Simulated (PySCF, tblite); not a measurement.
**C₅H₈AlBr: geometry, infrared bands and NMR shifts**

Aim: predict the infrared bands and NMR shifts of C₅H₈AlBr (`CCC#C[CH2][AlH][Br]`).

Computed with tblite 0.8.0 and PySCF 2.14.0, with density-fitted response routines of our own, on a single molecule in the gas phase. Atoms are numbered from 0 throughout.

### 1 The molecule as given

15 atoms, charge 0, multiplicity 1; geometry from: force field or distance geometry start.

Bonds of the start (Å): C0–C1 1.51, C1–C2 1.50, C2–C3 1.20, C3–C4 1.47, C4–Al5 2.00, Al5–Br6 2.38, C0–H7 1.10, C0–H8 1.13, C0–H9 1.11, C1–H10 1.09, C1–H11 1.10, C4–H12 1.10, C4–H13 1.11, Al5–H14 1.62.

### 2 Relaxing the molecule with GFN2-xTB

The job: settings as JSON, then the geometry in Å.

```
{"job": {"kind": "relax", "xc": "GFN2-xTB", "basis": "xTB"}, "charge": 0, "multiplicity": 1}
C     -2.327500     0.850600    -0.070900
C     -2.059300    -0.577000    -0.489700
C     -0.579800    -0.762200    -0.344300
C      0.603700    -0.887000    -0.229500
C      2.057100    -1.050100    -0.048000
Al     2.765900     0.781300     0.327800
Br     5.070200     1.147800    -0.133000
H     -2.928800     0.885500     0.845100
H     -1.367800     1.420800     0.074100
H     -2.870900     1.318100    -0.918000
H     -2.281500    -0.767500    -1.544500
H     -2.622300    -1.260900     0.159700
H      2.323800    -1.655100     0.829000
H      2.473100    -1.461600    -0.994800
H      1.739700     2.025500     0.503800
```

Run with:

```
$ OMP_NUM_THREADS=1 python probes_run.py task.json out
```

One launch serves the whole session: the jobs run in the order shown.

The program printed:

```text
step      E/eV     max force
  0    -541.91722    2.027
  1    -542.02012    4.027
  2    -542.17792    1.351
  3    -542.25153    0.756
  4    -542.30325    0.632
  5    -542.31511    0.451
  6    -542.32973    0.311
  7    -542.33463    0.305
  8    -542.34201    0.152
  9    -542.34504    0.119
 10    -542.34753    0.118
 11    -542.34976    0.139
 12    -542.35308    0.160
 13    -542.35671    0.146
 14    -542.35967    0.109
 15    -542.36136    0.109
 16    -542.36245    0.093
 17    -542.36358    0.093
 18    -542.36496    0.102
 19    -542.36644    0.107
 20    -542.36785    0.100
 21    -542.36931    0.092
 22    -542.37120    0.119
 23    -542.37380    0.135
 24    -542.37662    0.141
 25    -542.37874    0.126
 26    -542.38015    0.104
 27    -542.38140    0.109
 28    -542.38292    0.166
 29    -542.38491    0.190
 30    -542.38706    0.163
 31    -542.38909    0.111
 32    -542.39123    0.122
 33    -542.39428    0.187
 34    -542.39891    0.228
 35    -542.40407    0.190
 36    -542.40820    0.147
 37    -542.40886    0.206
 38    -542.41234    0.138
 39    -542.41375    0.121
 40    -542.41877    0.103
 41    -542.42351    0.152
 42    -542.42910    0.206
 43    -542.43423    0.183
 44    -542.43692    0.312
 45    -542.44224    0.176
 46    -542.44548    0.109
 47    -542.44977    0.154
 48    -542.45158    0.140
 49    -542.45477    0.123
 50    -542.45698    0.133
 51    -542.45887    0.122
 52    -542.46076    0.103
 53    -542.46312    0.096
 54    -542.46617    0.119
 55    -542.46803    0.149
 56    -542.47033    0.164
 57    -542.47314    0.196
 58    -542.47667    0.143
 59    -542.47890    0.184
 60    -542.48124    0.118
 61    -542.48240    0.085
 62    -542.48408    0.066
 63    -542.48526    0.066
 64    -542.48621    0.059
 65    -542.48668    0.053
 66    -542.48706    0.048
 67    -542.48749    0.046
 68    -542.48795    0.052
 69    -542.48832    0.046
 70    -542.48860    0.049
 71    -542.48887    0.044
 72    -542.48924    0.050
 73    -542.48963    0.056
 74    -542.48992    0.050
 75    -542.49006    0.035
 76    -542.49015    0.030
 77    -542.49025    0.022
 78    -542.49036    0.016
 79    -542.49046    0.014
 80    -542.49053    0.017
 81    -542.49058    0.018
 82    -542.49062    0.016
 83    -542.49067    0.018
 84    -542.49072    0.017
 85    -542.49078    0.020
 86    -542.49083    0.017
 87    -542.49087    0.012
 88    -542.49090    0.011
 89    -542.49092    0.012
 90    -542.49095    0.012
 91    -542.49098    0.011
 92    -542.49102    0.014
 93    -542.49106    0.018
 94    -542.49111    0.021
 95    -542.49118    0.022
 96    -542.49125    0.020
 97    -542.49132    0.017
 98    -542.49137    0.017
 99    -542.49140    0.016
100    -542.49144    0.017
101    -542.49149    0.020
102    -542.49156    0.017
103    -542.49162    0.018
104    -542.49166    0.020
105    -542.49171    0.020
106    -542.49178    0.022
107    -542.49186    0.018
108    -542.49192    0.020
109    -542.49196    0.036
110    -542.49200    0.017
111    -542.49204    0.018
112    -542.49216    0.022
113    -542.49226    0.024
114    -542.49234    0.021
115    -542.49239    0.017
116    -542.49243    0.014
117    -542.49247    0.012
118    -542.49248    0.007
```

Step by step: (not every step is listed)

| step | energy from step 0 (eV) | largest force (eV/Å) |
| --- | --- | --- |
| 0 | 0.0000 | 2.0267 |
| 1 | -0.1029 | 4.0271 |
| 2 | -0.2607 | 1.3508 |
| 3 | -0.3343 | 0.7563 |
| 4 | -0.3860 | 0.6316 |
| 5 | -0.3979 | 0.4514 |
| 6 | -0.4125 | 0.3115 |
| 7 | -0.4174 | 0.3052 |
| 8 | -0.4248 | 0.1521 |
| 18 | -0.4477 | 0.1021 |
| 28 | -0.4657 | 0.1662 |
| 38 | -0.4951 | 0.1380 |
| 48 | -0.5344 | 0.1397 |
| 58 | -0.5594 | 0.1431 |
| 68 | -0.5707 | 0.0517 |
| 78 | -0.5731 | 0.0158 |
| 88 | -0.5737 | 0.0114 |
| 98 | -0.5741 | 0.0170 |
| 108 | -0.5747 | 0.0200 |
| 113 | -0.5750 | 0.0242 |
| 114 | -0.5751 | 0.0210 |
| 115 | -0.5752 | 0.0175 |
| 116 | -0.5752 | 0.0137 |
| 117 | -0.5752 | 0.0121 |
| 118 | -0.5753 | 0.0075 |

Distances of close pairs at the start and the end, largest changes first:

| bond | before (Å) | after (Å) | change (Å) |
| --- | --- | --- | --- |
| Al5–Br6 | 2.378 | 2.259 | -0.119 |
| Al5–H14 | 1.622 | 1.532 | -0.091 |
| C1–C2 | 1.498 | 1.451 | -0.047 |
| C0–H8 | 1.126 | 1.088 | -0.038 |
| C0–H9 | 1.110 | 1.088 | -0.022 |
| C3–C4 | 1.474 | 1.453 | -0.021 |
| C0–C1 | 1.512 | 1.529 | +0.017 |
| C4–H13 | 1.113 | 1.098 | -0.015 |

The final coordinates are the input of the step that follows.

### 3 Harmonic vibrations with GFN2-xTB

The job: settings as JSON, then the geometry in Å.

```
{"job": {"kind": "ir", "xc": "GFN2-xTB", "basis": "xTB"}, "charge": 0, "multiplicity": 1}
C     -2.273185     0.933330    -0.043666
C     -1.905432    -0.460264    -0.554769
C     -0.489700    -0.725989    -0.379936
C      0.675808    -0.982169    -0.226836
C      2.096871    -1.220216    -0.038236
Al     2.615254     0.701962     0.137714
Br     4.693743     1.518368     0.478369
H     -2.053760     1.017510     1.018664
H     -1.701232     1.692711    -0.572510
H     -3.333290     1.124020    -0.197481
H     -2.151178    -0.542169    -1.617984
H     -2.481342    -1.218191    -0.014517
H      2.257464    -1.857819     0.841579
H      2.506014    -1.760692    -0.902521
H      1.539552     1.787597     0.038909
```

The program printed:

```text
mode    cm-1     km/mol
  1      13.7      0.10
  2      37.3      1.19
  3      41.5      0.68
  4     110.3     11.16
  5     128.5      1.96
  6     168.7      2.55
  7     240.0      3.08
  8     277.1     11.44
  9     306.2      0.47
 10     368.7     21.01
 11     436.5     18.19
 12     438.4     16.38
 13     553.5     90.60
 14     623.7    176.94
 15     648.1    211.79
 16     746.0      3.61
 17     810.4      9.92
 18    1006.5     20.75
 19    1031.3      0.11
 20    1057.2     28.42
 21    1081.5      0.60
 22    1084.9      0.47
 23    1186.1     49.93
 24    1231.4      0.54
 25    1321.9      0.08
 26    1403.4      3.92
 27    1409.3      1.24
 28    1455.4      0.28
 29    1494.9      3.03
 30    1502.3      3.98
 31    1848.1    191.71
 32    2367.9      0.21
 33    2864.5      9.39
 34    2884.9     23.24
 35    2936.9     32.17
 36    2952.9     44.00
 37    3031.2     59.83
 38    3034.4     40.83
 39    3039.6     21.59
```

Which atoms move in the most intense modes:

| cm⁻¹ | km/mol | atoms |
| --- | --- | --- |
| 554 | 90.6 | H13 24 %, H12 24 %, H14 21 %, C4 19 % |
| 624 | 176.9 | H14 82 %, C4 13 % |
| 648 | 211.8 | Al5 46 %, C4 29 %, H14 11 % |
| 1186 | 49.9 | C3 22 %, C2 21 %, C4 15 %, H11 14 % |
| 1848 | 191.7 | H14 96 % |
| 2953 | 44.0 | H10 58 %, H11 37 % |
| 3031 | 59.8 | H9 88 % |
| 3034 | 40.8 | H7 55 %, H8 35 % |

### 4 NMR shieldings: PBE0/pcSseg-1

The job, as its differences from that of step 3:

```diff
@@ -1,2 +1,2 @@
-{"job": {"kind": "ir", "xc": "GFN2-xTB", "basis": "xTB"}, "charge": 0, "multiplicity": 1}
+{"job": {"kind": "nmr", "xc": "PBE0", "basis": "pcSseg-1"}, "charge": 0, "multiplicity": 1}
 C     -2.273185     0.933330    -0.043666
```

Method: GIAO PBE0/pcSseg-1 NMR shielding, non-relativistic, gas phase.

The program printed:

```text
coarse grid: 59360 points
cycle   1  E = -3010.9133830816  dE = -5.625e-01  |g| = 7.848e-01  |ddm| = 4.047e+00
cycle   2  E = -3010.9221541669  dE = -8.771e-03  |g| = 4.936e-01  |ddm| = 1.099e+00
cycle   3  E = -3010.9693195204  dE = -4.717e-02  |g| = 1.370e-01  |ddm| = 6.816e-01
cycle   4  E = -3010.9739406837  dE = -4.621e-03  |g| = 5.152e-02  |ddm| = 1.822e-01
cycle   5  E = -3010.9744442729  dE = -5.036e-04  |g| = 2.141e-02  |ddm| = 5.068e-02
cycle   6  E = -3010.9745560714  dE = -1.118e-04  |g| = 1.609e-03  |ddm| = 1.781e-02
cycle   7  E = -3010.9745565438  dE = -4.724e-07  |g| = 6.969e-04  |ddm| = 2.167e-03
final grid: 123984 points
cycle   8  E = -3010.9745722556  dE =  1.359e-08  |g| = 8.016e-04  |ddm| = 2.892e-03
cycle   9  E = -3010.9745721578  dE =  9.777e-08  |g| = 1.004e-03  |ddm| = 1.795e-03
cycle  10  E = -3010.9745724194  dE = -2.616e-07  |g| = 1.873e-04  |ddm| = 1.023e-03
cycle  11  E = -3010.9745724276  dE = -8.235e-09  |g| = 2.371e-05  |ddm| = 1.442e-04
cycle  12  E = -3010.9745724278  dE = -1.146e-10  |g| = 2.162e-06  |ddm| = 2.118e-05
converged SCF energy = -3010.9745724278

GIAO shielding tensors (ppm)
atom      isotropic    diamagn.    paramagn.     s11        s22        s33       span
  0 C      169.404     248.077     -78.673    157.009    165.313    185.891     28.883
  1 C      170.642     251.116     -80.473    161.149    170.043    180.735     19.585
  2 C       94.511     267.284    -172.773      5.430     11.497    266.606    261.176
  3 C      102.857     267.260    -164.403     20.829     25.035    262.707    241.878
  4 C      182.122     258.113     -75.991    176.726    177.494    192.146     15.420
  5 Al     326.977     793.855    -466.878    272.593    348.734    359.605     87.011
  6 Br    2441.213    3124.227    -683.014   2028.628   2545.050   2749.960    721.333
  7 H       30.511      31.023      -0.511     27.036     28.964     35.534      8.499
  8 H       30.441      30.949      -0.508     26.680     29.277     35.366      8.687
  9 H       30.650      28.386       2.263     26.138     27.659     38.151     12.013
 10 H       29.386      29.772      -0.386     24.056     28.431     35.670     11.614
 11 H       29.346      29.788      -0.442     23.851     28.377     35.810     11.959
 12 H       29.822      29.997      -0.175     24.441     28.620     36.406     11.965
 13 H       29.840      29.286       0.553     24.434     28.591     36.493     12.059
 14 H       26.291      29.896      -3.605     21.698     25.725     31.450      9.752
```

Run time: 1.9 min. Hardware: 1 thread of Intel Xeon at 2.50GHz, shared host; peak memory 0.9 GiB.

The references, computed at this level on geometries of the same kind, shield at (ppm): 1H TMS 31.72, 13C TMS 186.9, 27Al AlH4- 490.0, 79Br HBr 2622. Their shielding less the atom's gives the shift. The references are single molecules in the gas phase. Shifts against hydride references such as AlH4− lie on their own scale. Atoms listed in one row are averaged.

| atoms | environment | σ (ppm) | δ (ppm) |
| --- | --- | --- | --- |
| C2 | alkyne carbon | 94.5 | 92.4 |
| C3 | alkyne carbon | 102.9 | 84.1 |
| C0 | methyl carbon | 169.4 | 17.5 |
| C1 | propargylic sp3 CH2 | 170.6 | 16.3 |
| C4 | propargylic sp3 CH2 bonded to Al | 182.1 | 4.8 |
| H14 | hydrogen on an aluminium bonded to C, Br | 26.29 | 5.43 |
| H10, H11 | hydrogen on a propargylic sp3 CH2 | 29.37 | 2.35 |
| H12, H13 | hydrogen on a propargylic sp3 CH2 bonded to Al | 29.83 | 1.89 |
| H7, H8, H9 | hydrogen on a methyl carbon | 30.53 | 1.18 |
| Al5 | aluminium bonded to C, Br, H | 327.0 | 163.0 |
| Br6 | bromine bonded to Al | 2441 | 181 |

The run also stored atomic charges by several schemes (e):

| atoms | Mulliken | IAO | Hirshfeld | ESP fit |
| --- | --- | --- | --- | --- |
| C0 | -0.28 | -0.41 | -0.11 | -0.22 |
| C1 | -0.24 | -0.26 | -0.05 | 0.35 |
| C2 | -0.09 | -0.07 | -0.05 | -0.53 |
| C3 | -0.17 | -0.09 | -0.08 | 0.30 |
| C4 | -0.56 | -0.62 | -0.20 | -0.75 |
| Al5 | 0.92 | 0.85 | 0.50 | 0.84 |
| Br6 | -0.39 | -0.29 | -0.19 | -0.31 |

Mayer bond orders: C0–C1 1.06, C1–C2 1.11, C2–C3 2.57, C3–C4 1.07, C4–Al5 0.82, Al5–Br6 0.98.

### 5 Results

```
                                                              quantity                            value
                             strongest single infrared mode (GFN2-xTB)             648 cm⁻¹, 212 km/mol
                                          zero-point energy (GFN2-xTB)                    67.4 kcal/mol
                                13C shifts against TMS (PBE0/pcSseg-1)  92.4, 84.1, 17.5, 16.3, 4.8 ppm
1H shifts against TMS (PBE0/pcSseg-1, means over atoms taken as alike)       5.43, 2.35, 1.89, 1.18 ppm
                             27Al shifts against AlH4- (PBE0/pcSseg-1)                        163.0 ppm
                               79Br shifts against HBr (PBE0/pcSseg-1)                          181 ppm
```

In words: Over 118 steps the energy fell by 0.575 eV; of the close pairs, Al5–Br6 changed most, 2.378 to 2.259 Å. All 39 modes are real, so the xTB geometry is a minimum. The strongest single mode, at 648 cm⁻¹, moves mainly Al5 and C4. Unscaled tight-binding wavenumbers are off by several per cent, some by more. Its intensities can rank the bands wrongly. At PBE0/pcSseg-1: The largest span, 721 ppm, is at Br6, where the paramagnetic term is -683 ppm. Spin-orbit coupling is left out, which matters for shieldings and couplings at and beside the heavy atoms.
